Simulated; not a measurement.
# Al4Co3Ni: properties of a relaxed candidate, part 2 of 3

This session takes a relaxed cell of Al4Co3Ni and sets out to compute bands, density of states and charges, tighten the relaxation and compute its phonons.

DFT PBE, scalar-relativistic, plane waves, PAW. The steps go on from the part before.

### 3 Tight relaxation for the response runs, on the response runs' mesh and smearing

Contents of input.yaml:

```yaml
crystal:
  lattice:
    - [5.7335081, 0.0, 0.0]
    - [0.0, 5.7335081, 0.0]
    - [0.0, 0.0, 2.859983]
  atoms:
    - { symbol: Al, position: [0.247807, 0.752193, 0.0] }
    - { symbol: Al, position: [0.247807, 0.247807, 0.0] }
    - { symbol: Al, position: [0.752193, 0.752193, 0.0] }
    - { symbol: Al, position: [0.752193, 0.247807, 0.0] }
    - { symbol: Co, position: [0.0, 0.0, 0.5] }
    - { symbol: Ni, position: [0.5, 0.5, 0.5] }
    - { symbol: Co, position: [0.5, 0.0, 0.5], spin: 0.31 }
    - { symbol: Co, position: [0.0, 0.5, 0.5], spin: 0.31 }
basis:
  ecutwfc: 420
kpoints:
  mp_grid: { grid: [8, 8, 16] }
hamiltonian:
  xc: pbe
scf:
  occupations: { method: gaussian, width: 0.2 }
output:
  forces: true
  stress: true
  eigenvalues: true
  populations: true
magnetization:
  spin_polarized: true
relax:
  adjacent_minimum: "off"
  f_tol: 0.001
  max_steps: 60
  cell: { stress_tol: 0.01 }
```

Launch:

```console
dft run input.yaml --threads 4 --pin off --max-ram 8192MiB --backend cpu --events-out ev --progress --plain --runs-dir out
```

Standard output:

```text
Warning: RAYON_NUM_THREADS=4 ignored (pool sized by the plan → 4); use --threads N
Engine: dft, aarch64-unknown-linux-gnu
Pseudopotentials: kind: paw
Pseudopotential: Al, paw, valence charge 3, recommended cutoff 420 eV (normal), Al.paw
Pseudopotential: Co, paw, valence charge 17, recommended cutoff 420 eV (normal), Co.paw
Pseudopotential: Ni, paw, valence charge 18, recommended cutoff 420 eV (normal), Ni.paw
Functional definition: PBE
  parameter kappa = 0.804
  parameter beta = 0.06672455060314922
  exchange = pbe_x(kappa = kappa, mu = beta*pi^2/3)
  correlation = pbe_c(beta = beta)
Crystal: 8 atoms, lattice volume = 94.017 Å³
Basis set: ecut = 420 eV, 1861 PW (Γ), exchange–correlation on 80×80×40 points (8 copies of the dense FFT grid, shifted against one another)
Bands: 49, of which v1, the nominal top of the filled ones, is band 41 counted from 1 (40 counted from 0)
Symmetry: 16 space group operations
Space group: P4/mmm (ITA 123), of the structure as read, at distance tolerance 4.5e-5 Å
Magnetic group: BNS 123.339 (UNI 999), of the structure as read, at distance tolerance 4.5e-5 Å
k-points: 135 of 1024
Non-local potential: Al, projectors of the file, l = 0: 2, l = 1: 2, l = 2: 1
Non-local potential: Co, projectors of the file, l = 0: 3, l = 1: 2, l = 2: 3, l = 3: 1
Non-local potential: Ni, projectors of the file, l = 0: 3, l = 1: 2, l = 2: 3, l = 3: 1
PAW form: soft (Blöchl's): semilocal exchange-correlation on the pseudo side does not see the compensation charge
PAW one-centre angular grid: Al, 110 points (default); XC on 64 Gauss nodes
PAW one-centre angular grid: Co, 590 points (default); XC on 64 Gauss nodes
PAW one-centre angular grid: Ni, 590 points (default); XC on 64 Gauss nodes
Initial density: superposition of atomic densities (chi_scale 0.1, normalization cell)
Starting moments: Σ|m| = 0.62 μB on 2 of 8 sites
Initial wavefunctions: pseudopotential atomic-orbital guess
Functional: x = pbe(κ = 0.804, μ = 0.2195149727645171), c = pbe(β = 0.06672455060314922)
iter 1 solved again at ethr=2.80e-3 eV; its pass at ethr=3.10e-3 eV (dr2=2.27e0 eV) is discarded
SCF iter   1: F=—  HF=-23366.871259 eV  |F-HF|=—  |Δ(HF+E_count)|=         —  Δρ=3.75e-2 (↑3.33e-2 ↓3.75e-2)  dr2=2.33e0  dr2_m=1.40e-2  M=0.523 μB ∫|m|=0.682 μB  β_m=0.30  ethr=2.80e-3  ⟨swp⟩=1.0  Hψ=69045  notcnv=0
Mixer restart at iter 1: flushing history
preconditioner: auto → Kerker (q_TF=auto, 2.661 Å⁻¹)  [metal: Δε(μ)=0.002 eV  Ē_g=5.639 eV  σ=0.200 eV  W_gap=0.01  n_scr=30 (ndim 8)  ℏωp=26.8 eV  f_vac=0.000  D(μ)=5.58/eV (n_scr^D=50)]
spin=Collinear: Kerker preconditioning applied to the charge; magnetization (m = ρ↑ − ρ↓) channel mixes plain (no charge-response kernel on spin).
SCF iter   2: F=—  HF=-23367.190350 eV  |F-HF|=—  |Δ(HF+E_count)|=   3.19e-1  Δρ=2.00e-2 (↑1.93e-2 ↓2.00e-2)  dr2=1.19e0  dr2_m=9.58e-3  M=0.546 μB ∫|m|=0.703 μB  β_m=0.33  ethr=2.80e-3  ⟨swp⟩=2.0  Hψ=19882  notcnv=0  defer=1
SCF iter   3: F=—  HF=-23369.788576 eV  |F-HF|=—  |Δ(HF+E_count)|=    2.60e0  Δρ=1.57e-2 (↑1.57e-2 ↓1.57e-2)  dr2=1.08e0  dr2_m=6.41e-3  M=0.557 μB ∫|m|=0.717 μB  β_m=0.44  ethr=1.46e-3  ⟨swp⟩=2.0  Hψ=17171  notcnv=0  defer=364
SCF iter   4: F=—  HF=-23372.338152 eV  |F-HF|=—  |Δ(HF+E_count)|=    2.55e0  Δρ=1.73e-2 (↑1.73e-2 ↓1.62e-2)  dr2=1.01e0  dr2_m=1.46e-3  M=0.550 μB ∫|m|=0.723 μB  β_m=0.57  ethr=1.34e-3  ⟨swp⟩=2.0  Hψ=19822  notcnv=0  defer=366
SCF iter   5: F=—  HF=-23373.068150 eV  |F-HF|=—  |Δ(HF+E_count)|=   7.30e-1  Δρ=1.00e-2 (↑1.00e-2 ↓9.90e-3)  dr2=3.78e-1  dr2_m=5.78e-4  M=0.569 μB ∫|m|=0.739 μB  β_m=0.53  ethr=1.24e-3  ⟨swp⟩=2.1  Hψ=27165  notcnv=0  defer=387
SCF iter   6: F=—  HF=-23372.914620 eV  |F-HF|=—  |Δ(HF+E_count)|=   1.54e-1  Δρ=7.60e-3 (↑7.60e-3 ↓7.08e-3)  dr2=9.64e-2  dr2_m=5.36e-4  M=0.549 μB ∫|m|=0.725 μB  β_m=0.77  ethr=4.67e-4  ⟨swp⟩=2.1  Hψ=21811  notcnv=0  defer=387
SCF iter   7: F=—  HF=-23372.999124 eV  |F-HF|=—  |Δ(HF+E_count)|=         —  Δρ=3.96e-3 (↑3.96e-3 ↓2.39e-3)  dr2=1.48e-2  dr2_m=3.32e-3  M=0.532 μB ∫|m|=0.695 μB  β_m=0.77  ethr=1.19e-4  ⟨swp⟩=2.0  Hψ=20453  notcnv=0  defer=387
Mixer restart at iter 7: flushing history
SCF iter   8: F=—  HF=-23373.010414 eV  |F-HF|=—  |Δ(HF+E_count)|=   1.13e-2  Δρ=3.74e-3 (↑2.77e-3 ↓3.74e-3)  dr2=1.73e-2  dr2_m=1.45e-3  M=0.532 μB ∫|m|=0.690 μB  β_m=0.63  ethr=1.83e-5  ⟨swp⟩=2.0  Hψ=24994  notcnv=0  defer=401
SCF iter   9: F=—  HF=-23373.005306 eV  |F-HF|=—  |Δ(HF+E_count)|=   5.11e-3  Δρ=1.91e-3 (↑1.91e-3 ↓1.09e-3)  dr2=1.85e-3  dr2_m=1.51e-3  M=0.525 μB ∫|m|=0.682 μB  β_m=0.44  ethr=1.83e-5  ⟨swp⟩=2.0  Hψ=22545  notcnv=0  defer=399
SCF iter  10: F=—  HF=-23373.005740 eV  |F-HF|=—  |Δ(HF+E_count)|=   4.34e-4  Δρ=1.46e-3 (↑6.05e-4 ↓1.46e-3)  dr2=6.97e-4  dr2_m=8.19e-4  M=0.523 μB ∫|m|=0.678 μB  β_m=0.62  ethr=2.29e-6  ⟨swp⟩=2.0  Hψ=18724  notcnv=0  defer=400
SCF iter  11: F=—  HF=-23373.005946 eV  |F-HF|=—  |Δ(HF+E_count)|=   2.06e-4  Δρ=1.35e-3 (↑1.35e-3 ↓9.70e-4)  dr2=2.65e-3  dr2_m=2.47e-4  M=0.516 μB ∫|m|=0.670 μB  β_m=0.58  ethr=8.60e-7  ⟨swp⟩=2.0  Hψ=24035  notcnv=0  defer=401
SCF iter  12: F=—  HF=-23373.005899 eV  |F-HF|=—  |Δ(HF+E_count)|=   4.69e-5  Δρ=4.80e-4 (↑4.80e-4 ↓3.14e-4)  dr2=4.97e-4  dr2_m=4.05e-5  M=0.513 μB ∫|m|=0.667 μB  β_m=0.71  ethr=8.60e-7  ⟨swp⟩=2.0  Hψ=24215  notcnv=0  defer=400
SCF iter  13: F=—  HF=-23373.005927 eV  |F-HF|=—  |Δ(HF+E_count)|=   2.75e-5  Δρ=5.73e-4 (↑4.73e-4 ↓5.73e-4)  dr2=6.03e-4  dr2_m=6.91e-6  M=0.510 μB ∫|m|=0.665 μB  β_m=0.51  ethr=6.14e-7  ⟨swp⟩=2.0  Hψ=23461  notcnv=0  defer=399
SCF iter  14: F=—  HF=-23373.005864 eV  |F-HF|=—  |Δ(HF+E_count)|=   6.24e-5  Δρ=1.34e-4 (↑9.04e-5 ↓1.34e-4)  dr2=1.67e-5  dr2_m=3.50e-6  M=0.510 μB ∫|m|=0.665 μB  β_m=0.76  ethr=6.14e-7  ⟨swp⟩=2.0  Hψ=18283  notcnv=0  defer=399
SCF iter  15: F=—  HF=-23373.005959 eV  |F-HF|=—  |Δ(HF+E_count)|=   9.48e-5  Δρ=9.15e-5 (↑9.15e-5 ↓6.05e-5)  dr2=5.56e-6  dr2_m=3.22e-6  M=0.511 μB ∫|m|=0.666 μB  β_m=0.88  ethr=2.07e-8  ⟨swp⟩=2.0  Hψ=24068  notcnv=0  defer=399
SCF iter  16: F=—  HF=-23373.005966 eV  |F-HF|=—  |Δ(HF+E_count)|=   7.43e-6  Δρ=5.05e-5 (↑3.84e-5 ↓5.05e-5)  dr2=1.13e-6  dr2_m=1.33e-6  M=0.512 μB ∫|m|=0.668 μB  β_m=0.94  ethr=6.87e-9  ⟨swp⟩=2.0  Hψ=23728  notcnv=0  defer=399
SCF iter  17: F=—  HF=-23373.005967 eV  |F-HF|=—  |Δ(HF+E_count)|=   3.25e-7  Δρ=6.50e-5 (↑3.02e-5 ↓6.50e-5)  dr2=5.28e-6  dr2_m=3.95e-7  M=0.513 μB ∫|m|=0.670 μB  β_m=0.97  ethr=1.40e-9  ⟨swp⟩=2.0  Hψ=24094  notcnv=0  defer=399
SCF iter  18: F=—  HF=-23373.005967 eV  |F-HF|=—  |Δ(HF+E_count)|=   1.02e-7  Δρ=4.34e-5 (↑4.34e-5 ↓2.91e-5)  dr2=3.26e-6  dr2_m=6.60e-8  M=0.516 μB ∫|m|=0.674 μB  β_m=0.77  ethr=1.40e-9  ⟨swp⟩=2.0  Hψ=24095  notcnv=0  defer=399
SCF iter  19: F=—  HF=-23373.005967 eV  |F-HF|=—  |Δ(HF+E_count)|=   2.24e-7  Δρ=2.53e-5 (↑2.05e-5 ↓2.53e-5)  dr2=1.33e-6  dr2_m=1.71e-8  M=0.515 μB ∫|m|=0.673 μB  β_m=0.65  ethr=1.40e-9  ⟨swp⟩=2.0  Hψ=24256  notcnv=0  defer=399
SCF iter  20: F=—  HF=-23373.005967 eV  |F-HF|=—  |Δ(HF+E_count)|=   1.55e-8  Δρ=1.36e-5 (↑1.00e-5 ↓1.36e-5)  dr2=3.97e-7  dr2_m=4.08e-9  M=0.516 μB ∫|m|=0.674 μB  β_m=0.67  ethr=1.40e-9  ⟨swp⟩=2.0  Hψ=16433  notcnv=0  defer=399
SCF iter  21: F=—  HF=-23373.005967 eV  |F-HF|=—  |Δ(HF+E_count)|=   4.99e-9  Δρ=4.72e-6 (↑4.72e-6 ↓3.59e-6)  dr2=4.31e-8  dr2_m=1.12e-9  M=0.516 μB ∫|m|=0.674 μB  β_m=0.74  ethr=4.90e-10  ⟨swp⟩=2.0  Hψ=18111  notcnv=0  defer=399
SCF iter  22: F=—  HF=-23373.005967 eV  |F-HF|=—  |Δ(HF+E_count)|=   6.41e-9  Δρ=2.01e-6 (↑2.01e-6 ↓1.61e-6)  dr2=9.60e-9  dr2_m=2.48e-10  M=0.516 μB ∫|m|=0.675 μB  β_m=0.87  ethr=5.32e-11  ⟨swp⟩=2.1  Hψ=17203  notcnv=0  defer=399
iter 23 did not close the SCF: its close was put off until two iterations running show no level that it waits for move by more than its bar (scf_convergence_deferred on its scf_iter line)
SCF iter  23: F=-23373.005967 eV  HF=-23373.005967 eV  |F-HF|=5.08e-9  |Δ(HF+E_count)|=  8.73e-10  Δρ=1.50e-6 (↑1.47e-6 ↓1.50e-6)  dr2=5.78e-9  dr2_m=6.48e-12  M=0.516 μB ∫|m|=0.675 μB  β_m=0.93  ethr=1.19e-11  ⟨swp⟩=9.1  Hψ=47272  notcnv=0
iter 24 did not close the SCF: its close was put off until two iterations running show no level that it waits for move by more than its bar (scf_convergence_deferred on its scf_iter line)
SCF iter  24: F=-23373.005967 eV  HF=-23373.005967 eV  |F-HF|=9.60e-10  |Δ(HF+E_count)|=  3.49e-10  Δρ=6.15e-7 (↑6.15e-7 ↓6.05e-7)  dr2=1.06e-9  dr2_m=1.48e-13  M=0.516 μB ∫|m|=0.675 μB  β_m=0.83  ethr=7.14e-12  ⟨swp⟩=1.6  Hψ=33275  notcnv=0
SCF iter  25: F=-23373.005967 eV  HF=-23373.005967 eV  |F-HF|=1.34e-9  |Δ(HF+E_count)|=  7.28e-12  Δρ=6.64e-7 (↑6.64e-7 ↓6.59e-7)  dr2=1.43e-9  dr2_m=3.84e-13  M=0.516 μB ∫|m|=0.675 μB  ethr=1.30e-12  ⟨swp⟩=1.0  Hψ=27627  notcnv=0
SCF 1 converged in 25 iterations: F = -23373.005967 eV  dr2 = 1.43e-9
relax step   1: F+E_penalty+E_count = -23373.00596660 eV  Δ(F+E_penalty+E_count) = +0.000e0 eV  max|allowed force component| = 2.863e-3 eV/Å  Δτ_max = 0.0000 Å  P = -0.009 GPa  Ω = 94.017 Å³  (25 SCF iters, dr2 threshold 1.00e-7 eV, accepted)
[... 23 lines left out ...]
relax step   2: F+E_penalty+E_count = -23373.00598561 eV  Δ(F+E_penalty+E_count) = -1.901e-5 eV  max|allowed force component| = 1.385e-3 eV/Å  Δτ_max = 0.0002 Å  P = -0.004 GPa  Ω = 94.013 Å³  energy of the carried Pulay correction = +2.215e-6 eV  (16 SCF iters, dr2 threshold 7.82e-9 eV, accepted)
[... 18 lines left out ...]
relax step   3: F+E_penalty+E_count = -23373.00599539 eV  Δ(F+E_penalty+E_count) = -9.781e-6 eV  max|allowed force component| = 2.349e-5 eV/Å  Δτ_max = 0.0002 Å  P = +0.000 GPa  Ω = 94.010 Å³  energy of the carried Pulay correction = +3.802e-6 eV  (14 SCF iters, dr2 threshold 2.90e-9 eV, accepted)
[... 18 lines left out ...]
relax step   4: F+E_penalty+E_count = -23373.00599090 eV  Δ(F+E_penalty+E_count) = +4.487e-6 eV  max|allowed force component| = 3.133e-5 eV/Å  Δτ_max = 0.0000 Å  P = +0.000 GPa  Ω = 94.010 Å³  stress off target by 1.24e-3 GPa  SCF on the basis re-selected at this cell (its energy is not comparable with the rows above)  (13 SCF iters)
basis re-selected at this cell: Δ(F+E_penalty+E_count) = +4.487e-6 eV, ΔP = +0.000 GPa vs the last step (what re-selecting the basis moved, of the pressure what is left beyond the Pulay correction that the steps carried, after the strain that the cell walked since its last selection, with what the two solves' SCF thresholds leave and, on support functions, any second-order correction that the steps lacked; it is no measure of the basis error at this ecutwfc). This SCF's stress stands 1.24e-3 GPa from its target on what of the cell is left free (relax.cell.stress_tol is 1.00e-2 GPa) and its largest allowed force component is 3.13e-5 eV/Å (relax.f_tol is 1.00e-3 eV/Å): within both
SCF converged after 13 iterations
Magnetization: 0.5166 μB (40.7583 up, 40.2417 down)
Absolute magnetization: 0.6746 μB (∫|ρ↑−ρ↓|, with the PAW one-centre terms)
Spin contamination: 0.0191 ħ² per cell (⟨S²⟩ above its minimum at these occupations)
Per-site moments (μB) at R_I (Å): [(-0.005098164826684382, 1.0174088633148974), (-0.0050981648266844115, 1.0174088633148972), (-0.005098164826684373, 1.0174088633148979), (-0.005098164826684382, 1.0174088633148974), (0.12895808015319868, 1.0174088633148972), (0.047732331763442055, 1.0291629787230065), (0.20529374545780715, 1.0233027977890325), (0.20529374545780724, 1.0233027977890325)]
Free energy (F): -23373.005991 eV
Harris-Foulkes:  -23373.005991 eV  (|F-HF|=3.64e-12)
Internal energy: -23372.907653 eV  (E = F + TS)
E sigma→0 (E₀):  -23372.956822 eV
Entropy (-TS):   -0.098338 eV (-12.292 meV/atom)
Fermi energy:    14.231512 eV
--- Per-component energies (eV) ---
  E_band       = -1196.647367
  E_kinetic    = 1759.672111
  E_local      = -15501.110252  (includes V_loc(G=0)·N_el)
  E_nonlocal   = 2047.276724
  E_hartree    = 6687.178254
  E_xc         = -728.079466
  E_vxc        = -850.486265  (∫ρ·V_xc dr)
  E_paw        = -8055.827006  (= ΣΔE_a)
  E_vpaw       = -2026.356812  (= ΣTr[D̂ρ^β])
  E_aug_tail   = 0.000604  (compensation charges beyond the density's cutoff)
  E_ewald      = -9582.018624
  E_smearing   = -0.098338  (= −TS)
  E_closure    = 0.000000  (closes the sum)
  Σ components = -23373.005991   (vs F -23373.005991, Δ=0.00e0)
--- Forces (eV/Å), atoms counted from 1 ---
  atom   1  Al     0.00003133    -0.00003133     0.00000000
  atom   2  Al     0.00003133     0.00003133    -0.00000000
  atom   3  Al    -0.00003133    -0.00003133     0.00000000
  atom   4  Al    -0.00003133     0.00003133    -0.00000000
  atom   5  Co    -0.00000000    -0.00000000     0.00000000
  atom   6  Ni    -0.00000000    -0.00000000     0.00000000
  atom   7  Co     0.00000000     0.00000000     0.00000000
  atom   8  Co     0.00000000     0.00000000     0.00000000
  max |Σ_I F_I| component: 6.51e-19 eV/Å
--- Stress (GPa, compression-positive) ---
       -0.000409       0.000000       0.000000
        0.000000      -0.000409      -0.000000
        0.000000      -0.000000       0.001237
  P = ⅓ Tr σ = 0.0001 GPa (0.001 kbar)
--- Band table (eV; the first three rows and the last of 270) ---
  k-point 0 ↑: bands = ["-89.2219", "-80.5532", "-80.5520", "-80.5488", "-49.6356", "-49.6356", "-49.6141", "-43.8962", "-43.8962", "-43.8696", "-43.8696", "-43.8561", "-43.8561", "-43.8250", "-43.8242", "-43.8242", "3.1729", "7.4214", "7.4214", "7.4990", "7.6415", "8.9705", "10.9506", "11.1168", "11.1724", "11.5002", "11.5002", "11.6676", "11.7248", "12.1391", "12.1561", "12.1561", "12.5313", "12.6281", "12.6281", "13.1924", "13.1924", "13.2405", "13.4390", "13.4390", "13.6013", "14.1216", "14.1899", "16.3180", "17.4030", "20.0158", "20.0158", "20.0582", "22.5468"]
[... 3 lines left out ...]
--- Relaxed structure (3 steps of the walk, 3 accepted, 1 SCFs on fresh bases) ---
  F+E_penalty+E_count = -23373.00599090 eV   max|allowed force component| = 3.133e-5 eV/Å   (the final SCF, on the basis selected at the relaxed cell)
  cell:  # Å, volume = 94.0104 Å³
    - [5.7311814244366355, 7.588853462978979e-35, -3.187318454451171e-34]
    - [8.347738809276876e-35, 5.7311814244366355, 6.071082770383183e-35]
    - [-1.5141858363197226e-34, 3.028371672639445e-35, 2.862119596005692]
  atoms:
    - { symbol: Al, position: [0.24784795806143833, 0.7521520419385614, 2.339362618360394e-36] }
    - { symbol: Al, position: [0.24784795806143833, 0.24784795806143833, 2.8654611193139067e-36] }
    - { symbol: Al, position: [0.7521520419385614, 0.7521520419385614, -1.86942538926771e-36] }
    - { symbol: Al, position: [0.7521520419385614, 0.24784795806143833, -2.000950014506096e-36] }
    - { symbol: Co, position: [-5.909352057978531e-22, 8.864028086967914e-22, 0.5] }
    - { symbol: Ni, position: [0.5, 0.5, 0.5] }
    - { symbol: Co, position: [0.5, 8.864028086967907e-22, 0.5] }
    - { symbol: Co, position: [-5.909352057978629e-22, 0.5, 0.5] }
--- Löwdin populations: 8 sites ---
  site symbol       q [e]    m [muB]
     0     Al      3.2267    -0.0084
     1     Al      3.2267    -0.0084
     2     Al      3.2267    -0.0084
     3     Al      3.2267    -0.0084
     4     Co     16.6183     0.1265
     5     Ni     17.5115     0.0419
     6     Co     16.6201     0.2022
     7     Co     16.6201     0.2022
  spilling = 0.008928 (of n_electrons = 81.000000)
```

Wall time 3.2 min (4 threads of Arm Neoverse V1, shared host); peak memory 1.1 GiB.

The steps of the relaxation:

```
step  E - E(step 1) (eV/cell)  largest force component (eV/Å)  pressure (GPa)  volume (Å³)
   1                   0.0000                          0.0029           -0.01        94.02
   2                   0.0000                          0.0014            0.00        94.01
   3                   0.0000                          0.0000            0.00        94.01
   4                   0.0000                          0.0000            0.00        94.01
```

Step 1 is the start. Step 4 repeats the geometry before it on a plane-wave basis chosen anew for that cell, so its energy need not be comparable with the rows above.

|  | before | after | change |
| --- | --- | --- | --- |
| a (Å) | 5.734 | 5.731 | 0.0 % |
| b (Å) | 5.734 | 5.731 | 0.0 % |
| c (Å) | 2.860 | 2.862 | +0.1 % |
| volume (Å³/atom) | 11.75 | 11.75 | 0.0 % |
| shortest distance (Å) | 2.466 | 2.466 | 0.0 % |
| space group (0.01 Å) | P4/mmm | P4/mmm | same |

The run keeps the 16 symmetry operations of the start, so it could not have lowered the symmetry.

Site by site:

| atom | moment in the atom's sphere (μB) | Löwdin electrons |
| --- | --- | --- |
| Al1 | -0.01 | 3.23 |
| Al2 | -0.01 | 3.23 |
| Al3 | -0.01 | 3.23 |
| Al4 | -0.01 | 3.23 |
| Co5 | 0.13 | 16.62 |
| Ni6 | 0.05 | 17.51 |
| Co7 | 0.21 | 16.62 |
| Co8 | 0.21 | 16.62 |

The Löwdin counts miss 0.72 of the 81 electrons, which the atomic orbitals do not span, so they are no charges.

(Part 2 of 3 ends here.)
